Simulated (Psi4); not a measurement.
# UCAM-B3LYP/def2-SVPD (core potential) run of CH3Te (SMILES C[Te])

What is the vertical electron affinity of CH3Te at UCAM-B3LYP/def2-SVPD (core potential)? 

Program for the calculation: Psi4 1.11.

### 1 Starting point

The species is CH3Te (5 atoms), meant as a doublet with charge 0. As SMILES, `C[Te]`. The shape is that of a PBE0-D4/def2-TZVP optimisation.

Bond lengths: C1–Te2 2.136 Å, C1–H3 1.087 Å, C1–H4 1.087 Å, C1–H5 1.091 Å. Angles: Te2–C1–H3 110.1°, Te2–C1–H4 110.1°, Te2–C1–H5 106.5°, H3–C1–H4 111.4°, H3–C1–H5 109.3°, H4–C1–H5 109.3°.

### 2 The energy at UCAM-B3LYP/def2-SVPD (core potential)

File ch3te.xyz:

```xyz
5
CH3Te
C     -0.203900    -0.046100    -0.001400
Te     1.912000     0.238200     0.073400
H     -0.456800    -1.054800     0.316200
H     -0.702500     0.699400     0.613500
H     -0.498800     0.089500    -1.043200
```

File run_ase.py:

```python
import numpy as np
from ase.calculators.psi4 import Psi4
from ase.io import read

mol = read('ch3te.xyz')
calc = Psi4(atoms=mol, method='cam-b3lyp', basis='def2-SVPD', memory='1600MB', num_threads=1, charge=0, multiplicity=2, label='ch3te', reference='uks')
calc.psi4.set_options({'puream': True, 'e_convergence': 1e-09, 'd_convergence': 1e-08, 'scf_type': 'pk', 'dft_radial_points': 99, 'dft_spherical_points': 590, 'maxiter': 200})
mol.calc = calc

print(f'energy: {mol.get_potential_energy():.6f} eV')
```

The run is started by

```sh
$ python run_ase.py
```

ch3te.dat:

```text
[...]
    !!!  WARNING: ECP capability is in beta. Please check occupations closely.  !!!
[...]
  Running in c1 symmetry.
[...]
  Nuclear repulsion =   59.458426100528044
[...]
  Multiplicity = 2
[...]
  Nalpha       = 17
  Nbeta        = 16
[...]
    Number of basis functions: 79
[...]
   @UKS iter   1:  -307.39075859170271   -1.79081e+00   1.02573e-02 ADIIS/DIIS
[...]
   @UKS iter  29:  -307.84002512869608    9.83391e-11   8.02113e-09 DIIS
[...]
   @S^2 Observed:                7.527353602E-01
[...]
    Orbital Energies [Eh]
    ---------------------
    Alpha Occupied:
       1A    -10.285156     2A     -6.339601     3A     -4.480120
       4A     -4.474725     5A     -4.460205     6A     -1.676505
       7A     -1.675498     8A     -1.663041     9A     -1.659014
      10A     -1.656348    11A     -0.805224    12A     -0.666218
      13A     -0.501790    14A     -0.491482    15A     -0.384809
      16A     -0.309701    17A     -0.271038
    Alpha Virtual:
      18A      0.010498    19A      0.042465    20A      0.052977
      21A      0.057430    22A      0.079603    23A      0.113409
      24A      0.115360    25A      0.119325    26A      0.137420
[...]
  @UKS Final Energy:  -307.84002512869608
   => Energetics <=
    Nuclear Repulsion Energy =             59.4584261005280439
    One-Electron Energy =                -638.2285568766037613
    Two-Electron Energy =                 290.6497293618290882
    DFT Exchange-Correlation Energy =     -19.7196237144494972
    Empirical Dispersion Energy =           0.0000000000000000
    VV10 Nonlocal Energy =                  0.0000000000000000
    Total Energy =                       -307.8400251286960838
[...]
 Multipole Moments:
 ------------------------------------------------------------------------------------
     Multipole            Electronic (a.u.)      Nuclear  (a.u.)        Total (a.u.)
 ------------------------------------------------------------------------------------
 L = 1.  Multiply by 2.5417464519 to convert [e a0] to [Debye]
 Dipole X            :         23.3570508          -23.8319320           -0.4748812
 Dipole Y            :          3.1218170           -3.1832186           -0.0614016
 Dipole Z            :          0.9172734           -0.9477782           -0.0305048
 Magnitude           :                                                    0.4798050
[...]
```

The script printed:

```text
energy: -8376.753758 eV
```

Run time: 28 s. Hardware: 1 thread of Intel Xeon 6975P-C (Granite Rapids), shared host; peak memory 0.95 GiB.

### 3 The singlet anion: energy and gradient at CAM-B3LYP/def2-SVPD (core potential)

File job.inp:

```
memory 1600 mb

molecule {
  -1 1
  C     -0.203900    -0.046100    -0.001400
  Te     1.912000     0.238200     0.073400
  H     -0.456800    -1.054800     0.316200
  H     -0.702500     0.699400     0.613500
  H     -0.498800     0.089500    -1.043200
  symmetry c1
}

set {
  basis                def2-SVPD
  reference            rks
  puream               true
  e_convergence        1e-09
  d_convergence        1e-08
  scf_type             pk
  dft_radial_points    99
  dft_spherical_points 590
}

gradient("cam-b3lyp")
```

The run is started by

```sh
$ psi4 -n 1 job.inp job.out
```

job.out:

```text
[...]
    !!!  WARNING: ECP capability is in beta. Please check occupations closely.  !!!
[...]
  Running in c1 symmetry.
[...]
  Nuclear repulsion =   59.458426100528044
[...]
  Multiplicity = 1
[...]
  Nalpha       = 17
  Nbeta        = 17
[...]
    Number of basis functions: 79
[...]
   @RKS iter   1:  -307.16315952115269   -1.56321e+00   1.26966e-02 DIIS/ADIIS
[...]
   @RKS iter  13:  -307.90962118453979   -1.36424e-12   2.03671e-09 DIIS
[...]
    Orbital Energies [Eh]
    ---------------------
    Doubly Occupied:
       1A    -10.089854     2A     -6.081393     3A     -4.222183
       4A     -4.209157     5A     -4.209122     6A     -1.415925
       7A     -1.411027     8A     -1.410999     9A     -1.399711
      10A     -1.399710    11A     -0.601952    12A     -0.421306
      13A     -0.307555    14A     -0.302796    15A     -0.165719
      16A     -0.040901    17A     -0.040186
[...]
  @RKS Final Energy:  -307.90962118453979
   => Energetics <=
    Nuclear Repulsion Energy =             59.4584261005280439
    One-Electron Energy =                -646.0271401235856956
    Two-Electron Energy =                 298.4981131040820514
    DFT Exchange-Correlation Energy =     -19.8390202655642227
    Empirical Dispersion Energy =           0.0000000000000000
    VV10 Nonlocal Energy =                  0.0000000000000000
    Total Energy =                       -307.9096211845397875
[...]
 Multipole Moments:
 ------------------------------------------------------------------------------------
     Multipole            Electronic (a.u.)      Nuclear  (a.u.)        Total (a.u.)
 ------------------------------------------------------------------------------------
 L = 1.  Multiply by 2.5417464519 to convert [e a0] to [Debye]
 Dipole X            :         23.3711811          -23.8319320           -0.4607509
 Dipole Y            :          3.1236588           -3.1832186           -0.0595598
 Dipole Z            :          0.9182892           -0.9477782           -0.0294890
 Magnitude           :                                                    0.4655195
[...]
  -Total Gradient:
     Atom            X                  Y                   Z
    ------   -----------------  -----------------  -----------------
       1        0.004432427902    -0.000675130180     0.007099915321
       2       -0.020264150030    -0.002416458559    -0.002445530308
       3        0.004454656391     0.004517621030    -0.002986747170
       4        0.005347707707    -0.001891482645    -0.004075641564
       5        0.006032169456     0.000465861734     0.002407983960
[...]
```

It took 14 s on 1 thread of Intel Xeon 6975P-C (Granite Rapids), shared host; peak memory 0.94 GiB.

### 4 What came out

At UCAM-B3LYP/def2-SVPD (core potential):

```
                                                            quantity          value
                                         doublet CH3Te: total energy  -307.84003 Eh
                                        doublet CH3Te: dipole moment         1.22 D
                   doublet CH3Te: HOMO energy (highest over α and β)       -7.09 eV
                    doublet CH3Te: LUMO energy (lowest over α and β)       -2.81 eV
                                                 doublet CH3Te: ⟨S²⟩          0.753
                                         singlet anion: total energy  -307.90962 Eh
                                          singlet anion: HOMO energy       -1.09 eV
                                          singlet anion: LUMO energy        4.21 eV
singlet anion: HOMO–LUMO gap (to an unbound level, set by the basis)        5.30 eV
                             singlet anion: largest force on an atom     1.057 eV/Å
                   vertical electron affinity (to the singlet anion)       1.894 eV
```

In words: At fixed nuclei the extra electron is bound by 1.89 eV (44 kcal/mol).
